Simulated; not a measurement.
# LiBi: the cost of one run

Method: DFT PBE, scalar-relativistic, plane waves, PAW.

### Step 1. The system as given

It takes space group P4/mmm (No. 123, tetragonal). The conventional cell has a = 3.321 Å, b = 3.321 Å, c = 4.320 Å, α = 90.00°, β = 90.00°, γ = 90.00°. Li (site symmetry 4/mmm) has 8 Bi at 3.19 Å and 4 Li at 3.32 Å as nearest neighbours. Bi (site symmetry 4/mmm) has 8 Li at 3.19 Å and 4 Bi at 3.32 Å as nearest neighbours.

Structure file:

```
Li Bi
1.0
    -6.64118    0.00000   -4.31979
     6.64118    0.00000   -4.31979
     0.00000   -6.64118    4.31979
Li Bi
8 8
Direct
  0.00000 0.75000 0.25000
  0.25000 0.00000 0.75000
  0.25000 0.50000 0.25000
  0.75000 0.00000 0.25000
  0.00000 0.25000 0.75000
  0.50000 0.75000 0.75000
  0.50000 0.25000 0.25000
  0.75000 0.50000 0.75000
  0.50000 0.00000 0.50000
  0.75000 0.25000 0.00000
  0.75000 0.75000 0.50000
  0.25000 0.25000 0.50000
  0.50000 0.50000 0.00000
  0.00000 0.00000 0.00000
  0.00000 0.50000 0.50000
  0.25000 0.75000 0.00000
```

It goes back to an entry of the Materials Project, which need not be the stable form.

No relaxation comes first: the listed cell is the starting point.

### Step 2. Reference: the perfect supercell

The input, input.yaml:

```yaml
crystal:
  lattice:
    - [-6.64118006, 0.0, -4.31978816]
    - [6.64118006, 0.0, -4.31978816]
    - [0.0, -6.64118006, 4.31978816]
  atoms:
    - { symbol: Li, position: [0.0, 0.75, 0.25] }
    - { symbol: Li, position: [0.25, 0.0, 0.75] }
    - { symbol: Li, position: [0.25, 0.5, 0.25] }
    - { symbol: Li, position: [0.75, 0.0, 0.25] }
    - { symbol: Li, position: [0.0, 0.25, 0.75] }
    - { symbol: Li, position: [0.5, 0.75, 0.75] }
    - { symbol: Li, position: [0.5, 0.25, 0.25] }
    - { symbol: Li, position: [0.75, 0.5, 0.75] }
    - { symbol: Bi, position: [0.5, 0.0, 0.5] }
    - { symbol: Bi, position: [0.75, 0.25, 0.0] }
    - { symbol: Bi, position: [0.75, 0.75, 0.5] }
    - { symbol: Bi, position: [0.25, 0.25, 0.5] }
    - { symbol: Bi, position: [0.5, 0.5, 0.0] }
    - { symbol: Bi, position: [0.0, 0.0, 0.0] }
    - { symbol: Bi, position: [0.0, 0.5, 0.5] }
    - { symbol: Bi, position: [0.25, 0.75, 0.0] }
  symmetry: { detect: false }
basis:
  ecutwfc: 420
kpoints:
  mp_grid: { grid: [2, 2, 2], shift: [0.5, 0.5, 0.5] }
hamiltonian:
  xc: pbe
scf:
  occupations: { method: gaussian, width: 0.1 }
output:
  forces: true
  stress: true
  eigenvalues: true
```

On the command line:

```
dft run input.yaml --threads 4 --pin off --max-ram 5120MiB --backend cpu --events-out ev --progress --plain --runs-dir out
```

**Question.** How long does this run take on 4 threads of Intel Xeon Platinum 8259CL at 2.50GHz (Skylake/Cascade Lake), shared host, and how much memory does it need?

About 4.8 s, with a peak of 0.94 GiB.
